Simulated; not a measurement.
# ZnS (NiAs type): from bands to localised orbitals, part 2 of 3

Aim: build maximally localised Wannier functions for ZnS (NiAs type) from several sets of trial orbitals, and check spreads and centres, and how well the models interpolate the bands. Plan: PBE, anion s p, 6×6×4; PBE, anion s p, 6×6×2; PBE, anion s p, 12×12×4; PBE, anion p, 6×6×4; PBE, metal d and anion p, 6×6×4; PBE, metal d, 6×6×4; r2SCAN, anion s p, 6×6×4; HSE06, anion s p, 6×6×4; HSE06, anion p, 6×6×4 (level, trial orbitals, Wannier mesh).

Plane waves, PAW. The steps go on from the part before.

## (5) PBE, anion p, 6×6×4

File input.yaml:

```yaml
crystal:
  lattice:
    - [3.5895904813, 0.0, 0.0]
    - [-1.7947952406, 3.108676546, 0.0]
    - [0.0, 0.0, 5.879997321]
  atoms:
    - { symbol: Zn, position: [0.0, 0.0, 0.0] }
    - { symbol: Zn, position: [0.0, 0.0, 0.5] }
    - { symbol: S, position: [0.3333333333, 0.6666666667, 0.25] }
    - { symbol: S, position: [0.6666666667, 0.3333333333, 0.75] }
kpoints:
  mp_grid: { grid: [6, 6, 4] }
  band_path:
    path:
      - [[0.0, 0.0, 0.0], [0.5, 4.701484580513e-17, 0.0], [0.3333333333333, 0.3333333333333, 0.0], [0.0, 0.0, 0.0], [0.0, 0.0, 0.5], [0.5, 4.701484580513e-17, 0.5], [0.3333333333333, 0.3333333333333, 0.5], [0.0, 0.0, 0.5]]
      - [[0.5, 4.701484580513e-17, 0.5], [0.5, 4.701484580513e-17, 0.0]]
      - [[0.3333333333333, 0.3333333333333, 0.5], [0.3333333333333, 0.3333333333333, 0.0]]
    npoints: 10
hamiltonian:
  xc: pbe
scf:
  occupations: { method: fixed }
  n_extra_bands: 6
output:
  forces: false
  stress: false
  eigenvalues: true
  wannier:
    kmesh: [6, 6, 4]
    projections: [{ species: S, l: p, shell: 3 }]
    minimise: true
    write_hr: true
    conv_tol: 1.0e-08
    max_iter: 3000
```

Started as:

```
$ dft run input.yaml --threads 4 --pin off --max-ram 3686MiB --backend cpu --events-out ev --progress --plain --runs-dir out
```

The program printed:

```text
Warning: RAYON_NUM_THREADS=4 ignored (pool sized by the plan → 4); use --threads N
scf.n_extra_bands = 6 over 18 filled bands (N_el = 36.0): the run solves 24 bands
Engine: dft, aarch64-unknown-linux-gnu
Pseudopotentials: kind: paw
Pseudopotential: Zn, paw, valence charge 12, recommended cutoff 420 eV (normal), Zn.paw
Pseudopotential: S, paw, valence charge 6, recommended cutoff 420 eV (normal), S.paw
Functional definition: PBE
  parameter kappa = 0.804
  parameter beta = 0.06672455060314922
  exchange = pbe_x(kappa = kappa, mu = beta*pi^2/3)
  correlation = pbe_c(beta = beta)
Crystal: 4 atoms, lattice volume = 65.614 Å³
Basis set: ecut = 420 eV, 1285 PW (Γ)
Bands: 24, of which v1, the nominal top of the filled ones, is band 18 counted from 1 (17 counted from 0)
Symmetry: 24 space group operations
Space group: P63/mmc (ITA 194), of the structure as read, at distance tolerance 4.0e-5 Å
k-points: 21 of 144
Non-local potential: Zn, projectors of the file, l = 0: 2, l = 1: 2, l = 2: 3, l = 3: 1
Non-local potential: S, projectors of the file, l = 0: 2, l = 1: 2, l = 2: 2
PAW form: soft (Blöchl's): semilocal exchange-correlation on the pseudo side does not see the compensation charge
PAW one-centre angular grid: Zn, 590 points (default); XC on 64 Gauss nodes
PAW one-centre angular grid: S, 110 points (default); XC on 64 Gauss nodes
Initial density: superposition of atomic densities (neutral atoms: chi_scale 0, normalization atom), corrected by the library's trained network
Initial wavefunctions: pseudopotential atomic-orbital guess
Functional: x = pbe(κ = 0.804, μ = 0.2195149727645171), c = pbe(β = 0.06672455060314922)
SCF iter   1: F=—  HF=-8444.087802 eV  |F-HF|=—  |Δ(HF+E_count)|=         —  Δρ=2.65e-3  dr2=6.78e-3  ethr=1.77e-3  ⟨swp⟩=4.8  Hψ=2014  notcnv=0  defer=82
preconditioner: auto → Resta (q_TF=auto, 2.469 Å⁻¹)  ε∞=6.8  [insulator: Δε(μ)=0.423 eV  Ē_g=11.406 eV  n_scr=22 (ndim 8)  ℏωp=27.5 eV  f_vac=0.000  ε∞_Penn≈6.8]
SCF iter   2: F=—  HF=-8444.086661 eV  |F-HF|=—  |Δ(HF+E_count)|=   1.14e-3  Δρ=1.21e-3  dr2=9.65e-4  ethr=1.88e-5  ⟨swp⟩=2.3  Hψ=1032  notcnv=0  defer=84
SCF iter   3: F=—  HF=-8444.086548 eV  |F-HF|=—  |Δ(HF+E_count)|=   1.13e-4  Δρ=5.88e-4  dr2=2.77e-4  ethr=2.68e-6  ⟨swp⟩=2.0  Hψ=844  notcnv=0  defer=84
SCF iter   4: F=—  HF=-8444.086470 eV  |F-HF|=—  |Δ(HF+E_count)|=   7.81e-5  Δρ=2.31e-4  dr2=3.45e-5  ethr=7.69e-7  ⟨swp⟩=2.0  Hψ=811  notcnv=0  defer=64
SCF iter   5: F=—  HF=-8444.086465 eV  |F-HF|=—  |Δ(HF+E_count)|=   4.88e-6  Δρ=6.35e-5  dr2=2.52e-6  ethr=9.59e-8  ⟨swp⟩=2.1  Hψ=826  notcnv=0  defer=38
SCF iter   6: F=-8444.086465 eV  HF=-8444.086465 eV  |F-HF|=2.01e-8  |Δ(HF+E_count)|=   2.63e-7  Δρ=1.07e-5  dr2=8.46e-8  ethr=2.78e-10  ⟨swp⟩=6.1  Hψ=2314  notcnv=0
SCF 1 converged in 6 iterations: F = -8444.086465 eV  dr2 = 8.46e-8
NSCF: frozen V_eff on 93 k-points
NSCF: frozen V_eff on 25 k-points
the Wannier pass solved 25 of the 144 points of its mesh, and has the states at the others by symmetry: states obtained by the crystal's operations at points that were solved too leave a residual of 2.59e-13 eV (read by the count's bands and the next), within 5.56e-6 eV
SCF converged after 6 iterations
Free energy (F): -8444.086465 eV
Harris-Foulkes:  -8444.086465 eV  (|F-HF|=2.01e-8)
Internal energy: -8444.086465 eV  (E = F + TS)
E sigma→0 (E₀):  -8444.086465 eV
Fermi energy:    8.380961 eV
--- Per-component energies (eV) ---
  E_band       = 91.982537
  E_kinetic    = 476.877500
  E_local      = -3665.539340  (includes V_loc(G=0)·N_el)
  E_nonlocal   = 1291.306066
  E_hartree    = 1540.896166
  E_xc         = -467.907090
  E_vxc        = -278.171455  (∫ρ·V_xc dr)
  E_paw        = -4862.572114  (= ΣΔE_a)
  E_vpaw       = -814.283096  (= ΣTr[D̂ρ^β])
  E_aug_tail   = -0.000750  (compensation charges beyond the density's cutoff)
  E_ewald      = -2757.146901
  E_smearing   = -0.000000  (= −TS)
  E_closure    = 0.000000  (closes the sum)
  Σ components = -8444.086465   (vs F -8444.086465, Δ=0.00e0)
--- Band table (eV; the first three rows and the last of 21) ---
  k-point 0: bands = ["-5.5232", "-3.8442", "1.1854", "1.6522", "1.6522", "1.7417", "2.0322", "2.0322", "2.0455", "2.0455", "2.2539", "2.2539", "3.1831", "7.6646", "7.6646", "7.7634", "8.2760", "8.2760", "9.9576", "12.0297", "14.9863", "14.9863", "16.7580", "16.9170"]
  k-point 1: bands = ["-5.3408", "-4.1887", "1.5470", "1.7110", "1.7110", "1.7892", "1.9948", "1.9948", "2.0564", "2.0564", "2.2062", "2.2062", "3.4230", "6.4260", "7.7778", "7.7778", "8.2099", "8.2099", "11.0509", "12.1467", "14.9472", "14.9472", "16.0277", "16.0277"]
  k-point 2: bands = ["-4.8367", "-4.8367", "1.8356", "1.8356", "1.8556", "1.8556", "1.8556", "1.8556", "2.1210", "2.1210", "2.1210", "2.1210", "4.5749", "4.5749", "8.0176", "8.0176", "8.0176", "8.0176", "12.0704", "12.0704", "15.1736", "15.1736", "15.1736", "15.1736"]
  k-point 20: bands = ["-3.5776", "-3.5776", "1.6797", "1.6797", "1.9063", "1.9063", "1.9337", "1.9337", "2.1424", "2.1424", "2.4592", "2.4592", "3.2600", "3.2600", "4.2422", "4.2422", "7.9843", "7.9843", "12.0879", "12.0879", "12.8619", "12.8619", "16.3308", "16.3308"]
Wannier search: line search 1 of at most 3000: gauge-dependent spread (as the search counts it) 0.6916617 Å², largest recent change 7.6e-2 Å² and fall left 6.7e-5 Å² against conv_tol 1.0e-8 Å², 0 stops escaped
```

Run time: 4 s. Hardware: 4 threads of Arm Neoverse N1, shared host; peak memory 0.35 GiB.

wannier.win, as written (k points left out):

```
! dft wannier90 interface
! projections by site (counted from 0) and shell: 2 3P, 3 3P
! states of the run's bands (counted from 1): 13-18
! their least projectability: 0.4230
num_bands = 6
num_wann  = 6
num_iter  = 2000
conv_tol = 1e-8
conv_window = 5
guiding_centres = true
write_hr = true

begin unit_cell_cart
Ang
  3.589590481306576  -2.886751639872606e-11  0.0
  -1.794795240628288  3.1086765460087387  0.0
  0.0  0.0  5.879997321
end unit_cell_cart

begin atoms_frac
Zn  0.0  0.0  0.0
Zn  0.0  0.0  0.5
S  0.3333333333333333  0.6666666666666666  0.25
S  0.6666666666666666  0.3333333333333333  0.75
end atoms_frac

mp_grid = 6 6 4
```

wannier.win names the bands that the functions span: 13-18 (counted from 1; 18 are filled).

The head of wannier.spreads.toml:

```toml
omega_i_ang2 = 20.93207857489869
omega_d_ang2 = 0.08905048403372956
omega_od_ang2 = 0.6024725725379025
omega_total_ang2 = 21.623601631470322
least_projectability = 0.42304816666569117
b_vectors_match_mmn = true
n_iter = 28
converged = true
rejected_fitted_steps = 0
```

The functions (centres in Å, on-site energies from the top of the filled bands):

| n | x | y | z | spread (Å²) | on-site (eV) | nearest atoms | distance (Å) |
| --- | --- | --- | --- | --- | --- | --- | --- |
| 1 | 0.000 | 2.072 | 1.470 | 3.719 | -2.654 | S3 | 0.00 |
| 2 | -0.150 | 2.205 | 1.470 | 3.546 | -2.649 | S3 | 0.20 |
| 3 | 0.144 | 1.940 | 1.470 | 3.547 | -2.653 | S3 | 0.20 |
| 4 | 1.795 | 1.036 | 4.410 | 3.719 | -2.654 | S4 | 0.00 |
| 5 | 1.645 | 0.903 | 4.410 | 3.546 | -2.649 | S4 | 0.20 |
| 6 | 1.938 | 1.169 | 4.410 | 3.547 | -2.653 | S4 | 0.20 |

The largest hoppings ⟨m, 0|H|n, R⟩, one of each Hermitian pair (signs follow the phases of the functions):

| m | n | R | distance (Å) | t (eV) |
| --- | --- | --- | --- | --- |
| 3 | 3 | 1 1 0 | 3.59 | 0.749 |
| 6 | 6 | 0 1 0 | 3.59 | 0.749 |
| 5 | 5 | 1 0 0 | 3.59 | 0.620 |
| 2 | 2 | 1 0 0 | 3.59 | 0.620 |
| 6 | 5 | 1 1 0 | 3.22 | 0.608 |
| 2 | 3 | 0 1 0 | 3.22 | -0.608 |
| 3 | 2 | 1 0 0 | 3.31 | 0.522 |
| 6 | 5 | 1 0 0 | 3.31 | -0.522 |

Interpolated bands at the corners of the path, eV from the top of the filled bands:

| point | e1 | e2 | e3 | e4 | e5 | e6 |
| --- | --- | --- | --- | --- | --- | --- |
| Γ | -5.20 | -0.72 | -0.72 | -0.62 | -0.11 | -0.11 |
| M | -4.88 | -4.59 | -3.78 | -2.55 | -2.05 | -0.11 |
| K | -5.59 | -3.71 | -2.77 | -2.77 | -2.47 | -2.47 |
| Γ | -5.20 | -0.72 | -0.72 | -0.62 | -0.11 | -0.11 |
| A | -3.81 | -3.81 | -0.36 | -0.36 | -0.36 | -0.36 |
| L | -5.42 | -5.42 | -1.55 | -1.55 | -1.50 | -1.50 |
| H | -5.12 | -5.12 | -4.14 | -4.14 | -0.40 | -0.40 |
| A | -3.81 | -3.81 | -0.36 | -0.36 | -0.36 | -0.36 |
| L | -5.42 | -5.42 | -1.55 | -1.55 | -1.50 | -1.50 |
| M | -4.88 | -4.59 | -3.78 | -2.55 | -2.05 | -0.11 |
| H | -5.12 | -5.12 | -4.14 | -4.14 | -0.40 | -0.40 |
| K | -5.59 | -3.71 | -2.77 | -2.77 | -2.47 | -2.47 |

Along the path each interpolated band stays within 0.04, 0.08, 0.04, 0.05, 0.06, 0.04 eV of the nearest computed level, from the lowest band up.

## (6) PBE, metal d and anion p, 6×6×4

Edit input.yaml of step 5 so:

```diff
@@ -29,3 +29,3 @@
     kmesh: [6, 6, 4]
-    projections: [{ species: S, l: p, shell: 3 }]
+    projections: [{ species: Zn, l: d, shell: 3 }, { species: S, l: p, shell: 3 }]
     minimise: true
```

Started as:

```
$ dft run input.yaml --threads 4 --pin off --max-ram 3686MiB --backend cpu --events-out ev --progress --plain --runs-dir out
```

The program printed:

```text
Warning: RAYON_NUM_THREADS=4 ignored (pool sized by the plan → 4); use --threads N
scf.n_extra_bands = 6 over 18 filled bands (N_el = 36.0): the run solves 24 bands
[... 9 set-up lines as earlier in the session ...]
Crystal: 4 atoms, lattice volume = 65.614 Å³
Basis set: ecut = 420 eV, 1285 PW (Γ)
Bands: 24, of which v1, the nominal top of the filled ones, is band 18 counted from 1 (17 counted from 0)
[... 2 set-up lines as earlier in the session ...]
k-points: 21 of 144
[... 8 set-up lines as earlier in the session ...]
SCF iter   1: F=—  HF=-8444.087802 eV  |F-HF|=—  |Δ(HF+E_count)|=         —  Δρ=2.65e-3  dr2=6.78e-3  ethr=1.77e-3  ⟨swp⟩=4.8  Hψ=2014  notcnv=0  defer=82
preconditioner: auto → Resta (q_TF=auto, 2.469 Å⁻¹)  ε∞=6.8  [insulator: Δε(μ)=0.423 eV  Ē_g=11.406 eV  n_scr=22 (ndim 8)  ℏωp=27.5 eV  f_vac=0.000  ε∞_Penn≈6.8]
SCF iter   2: F=—  HF=-8444.086661 eV  |F-HF|=—  |Δ(HF+E_count)|=   1.14e-3  Δρ=1.21e-3  dr2=9.65e-4  ethr=1.88e-5  ⟨swp⟩=2.3  Hψ=1032  notcnv=0  defer=84
SCF iter   3: F=—  HF=-8444.086548 eV  |F-HF|=—  |Δ(HF+E_count)|=   1.13e-4  Δρ=5.88e-4  dr2=2.77e-4  ethr=2.68e-6  ⟨swp⟩=2.0  Hψ=844  notcnv=0  defer=84
SCF iter   4: F=—  HF=-8444.086470 eV  |F-HF|=—  |Δ(HF+E_count)|=   7.81e-5  Δρ=2.31e-4  dr2=3.45e-5  ethr=7.69e-7  ⟨swp⟩=2.0  Hψ=811  notcnv=0  defer=64
SCF iter   5: F=—  HF=-8444.086465 eV  |F-HF|=—  |Δ(HF+E_count)|=   4.88e-6  Δρ=6.35e-5  dr2=2.52e-6  ethr=9.59e-8  ⟨swp⟩=2.1  Hψ=826  notcnv=0  defer=38
SCF iter   6: F=-8444.086465 eV  HF=-8444.086465 eV  |F-HF|=2.01e-8  |Δ(HF+E_count)|=   2.63e-7  Δρ=1.07e-5  dr2=8.46e-8  ethr=2.78e-10  ⟨swp⟩=6.1  Hψ=2314  notcnv=0
SCF 1 converged in 6 iterations: F = -8444.086465 eV  dr2 = 8.46e-8
NSCF: frozen V_eff on 93 k-points
NSCF: frozen V_eff on 25 k-points
the Wannier pass solved 25 of the 144 points of its mesh, and has the states at the others by symmetry: states obtained by the crystal's operations at points that were solved too leave a residual of 2.59e-13 eV (read by the count's bands and the next), within 5.56e-6 eV
SCF converged after 6 iterations
Free energy (F): -8444.086465 eV
Harris-Foulkes:  -8444.086465 eV  (|F-HF|=2.01e-8)
Internal energy: -8444.086465 eV  (E = F + TS)
E sigma→0 (E₀):  -8444.086465 eV
Fermi energy:    8.380961 eV
--- Per-component energies (eV) ---
  E_band       = 91.982537
  E_kinetic    = 476.877500
  E_local      = -3665.539340  (includes V_loc(G=0)·N_el)
  E_nonlocal   = 1291.306066
  E_hartree    = 1540.896166
  E_xc         = -467.907090
  E_vxc        = -278.171455  (∫ρ·V_xc dr)
  E_paw        = -4862.572114  (= ΣΔE_a)
  E_vpaw       = -814.283096  (= ΣTr[D̂ρ^β])
  E_aug_tail   = -0.000750  (compensation charges beyond the density's cutoff)
  E_ewald      = -2757.146901
  E_smearing   = -0.000000  (= −TS)
  E_closure    = 0.000000  (closes the sum)
  Σ components = -8444.086465   (vs F -8444.086465, Δ=0.00e0)
--- Band table (eV; the first three rows and the last of 21) ---
  k-point 0: bands = ["-5.5232", "-3.8442", "1.1854", "1.6522", "1.6522", "1.7417", "2.0322", "2.0322", "2.0455", "2.0455", "2.2539", "2.2539", "3.1831", "7.6646", "7.6646", "7.7634", "8.2760", "8.2760", "9.9576", "12.0297", "14.9863", "14.9863", "16.7580", "16.9170"]
  k-point 1: bands = ["-5.3408", "-4.1887", "1.5470", "1.7110", "1.7110", "1.7892", "1.9948", "1.9948", "2.0564", "2.0564", "2.2062", "2.2062", "3.4230", "6.4260", "7.7778", "7.7778", "8.2099", "8.2099", "11.0509", "12.1467", "14.9472", "14.9472", "16.0277", "16.0277"]
  k-point 2: bands = ["-4.8367", "-4.8367", "1.8356", "1.8356", "1.8556", "1.8556", "1.8556", "1.8556", "2.1210", "2.1210", "2.1210", "2.1210", "4.5749", "4.5749", "8.0176", "8.0176", "8.0176", "8.0176", "12.0704", "12.0704", "15.1736", "15.1736", "15.1736", "15.1736"]
  k-point 20: bands = ["-3.5776", "-3.5776", "1.6797", "1.6797", "1.9063", "1.9063", "1.9337", "1.9337", "2.1424", "2.1424", "2.4592", "2.4592", "3.2600", "3.2600", "4.2422", "4.2422", "7.9843", "7.9843", "12.0879", "12.0879", "12.8619", "12.8619", "16.3308", "16.3308"]
Wannier search: line search 1 of at most 3000: gauge-dependent spread (as the search counts it) 0.7941773 Å², largest recent change 1.0e-1 Å² and fall left 6.0e-5 Å² against conv_tol 1.0e-8 Å², 0 stops escaped
```

Run time: 6.1 s. Hardware: 4 threads of Arm Neoverse N1, shared host; peak memory 0.35 GiB.

wannier.win names the bands that the functions span: 3-18 (counted from 1; 18 are filled).

The head of wannier.spreads.toml:

```toml
omega_i_ang2 = 17.105938581073303
omega_d_ang2 = 0.04279082572251784
omega_od_ang2 = 0.7511165091047527
omega_total_ang2 = 17.899845915900574
least_projectability = 0.7338927476557469
b_vectors_match_mmn = true
n_iter = 90
converged = true
rejected_fitted_steps = 1
```

The functions (centres in Å, on-site energies from the top of the filled bands):

| n | x | y | z | spread (Å²) | on-site (eV) | nearest atoms | distance (Å) |
| --- | --- | --- | --- | --- | --- | --- | --- |
| 1 | 0.000 | 0.000 | 0.000 | 0.337 | -6.268 | Zn1 | 0.00 |
| 2 | 0.000 | 0.000 | 0.000 | 0.436 | -6.053 | Zn1 | 0.00 |
| 3 | 0.000 | 0.000 | 0.000 | 0.438 | -6.050 | Zn1 | 0.00 |
| 4 | 0.000 | 0.000 | 0.000 | 0.352 | -6.203 | Zn1 | 0.00 |
| 5 | 0.000 | 0.000 | 0.000 | 0.353 | -6.203 | Zn1 | 0.00 |
| 6 | 0.000 | 0.000 | 2.940 | 0.337 | -6.268 | Zn2 | 0.00 |
| 7 | 0.000 | 0.000 | 2.940 | 0.436 | -6.053 | Zn2 | 0.00 |
| 8 | 0.000 | 0.000 | 2.940 | 0.438 | -6.050 | Zn2 | 0.00 |
| 9 | 0.000 | 0.000 | 2.940 | 0.353 | -6.203 | Zn2 | 0.00 |
| 10 | 0.000 | 0.000 | 2.940 | 0.352 | -6.203 | Zn2 | 0.00 |
| 11 | 0.000 | 2.072 | 1.470 | 2.502 | -3.071 | S3 | 0.00 |
| 12 | -0.102 | 2.174 | 1.470 | 2.266 | -3.091 | S3 | 0.14 |
| 13 | 0.098 | 1.971 | 1.470 | 2.266 | -3.092 | S3 | 0.14 |
| 14 | 1.795 | 1.036 | 4.410 | 2.502 | -3.071 | S4 | 0.00 |
| 15 | 1.693 | 0.934 | 4.410 | 2.266 | -3.091 | S4 | 0.14 |
| 16 | 1.892 | 1.138 | 4.410 | 2.266 | -3.092 | S4 | 0.14 |

The largest hoppings ⟨m, 0|H|n, R⟩, one of each Hermitian pair (signs follow the phases of the functions):

| m | n | R | distance (Å) | t (eV) |
| --- | --- | --- | --- | --- |
| 13 | 13 | 1 1 0 | 3.59 | 0.775 |
| 16 | 16 | 0 1 0 | 3.59 | 0.775 |
| 15 | 15 | 1 0 0 | 3.59 | 0.666 |
| 12 | 12 | 1 0 0 | 3.59 | 0.666 |
| 16 | 15 | 1 1 0 | 3.31 | 0.606 |
| 12 | 13 | 0 1 0 | 3.31 | -0.606 |
| 16 | 8 | 1 1 0 | 2.46 | 0.566 |
| 3 | 13 | 0 0 0 | 2.46 | 0.566 |
| 8 | 13 | 0 0 0 | 2.46 | -0.565 |
| 16 | 3 | 1 1 1 | 2.46 | -0.565 |
| 15 | 2 | 0 0 1 | 2.43 | -0.532 |
| 12 | 7 | 0 1 0 | 2.43 | -0.531 |
| 7 | 15 | 0 0 0 | 2.43 | 0.527 |
| 12 | 2 | 0 1 0 | 2.43 | 0.526 |

Interpolated bands at the corners of the path, eV from the top of the filled bands (the lowest 8 left out):

| point | e9 | e10 | e11 | e12 | e13 | e14 | e15 | e16 |
| --- | --- | --- | --- | --- | --- | --- | --- | --- |
| Γ | -6.13 | -6.13 | -5.20 | -0.72 | -0.72 | -0.62 | -0.11 | -0.11 |
| M | -5.99 | -5.90 | -4.88 | -4.59 | -3.78 | -2.55 | -2.05 | -0.11 |
| K | -6.09 | -6.00 | -5.59 | -3.71 | -2.77 | -2.77 | -2.47 | -2.47 |
| Γ | -6.13 | -6.13 | -5.20 | -0.72 | -0.72 | -0.62 | -0.11 | -0.11 |
| A | -6.26 | -6.26 | -3.81 | -3.81 | -0.36 | -0.36 | -0.36 | -0.36 |
| L | -6.15 | -6.15 | -5.42 | -5.42 | -1.55 | -1.55 | -1.50 | -1.50 |
| H | -5.92 | -5.92 | -5.12 | -5.12 | -4.14 | -4.14 | -0.40 | -0.40 |
| A | -6.26 | -6.26 | -3.81 | -3.81 | -0.36 | -0.36 | -0.36 | -0.36 |
| L | -6.15 | -6.15 | -5.42 | -5.42 | -1.55 | -1.55 | -1.50 | -1.50 |
| M | -5.99 | -5.90 | -4.88 | -4.59 | -3.78 | -2.55 | -2.05 | -0.11 |
| H | -5.92 | -5.92 | -5.12 | -5.12 | -4.14 | -4.14 | -0.40 | -0.40 |
| K | -6.09 | -6.00 | -5.59 | -3.71 | -2.77 | -2.77 | -2.47 | -2.47 |

Along the path each interpolated band stays within 0.01, 0.00, 0.00, 0.00, 0.00, 0.00, 0.00, 0.00, 0.00, 0.00, 0.02, 0.08 and so on, 0.06 at most for the rest, eV of the nearest computed level, from the lowest band up.

[end of part 2 of 3]
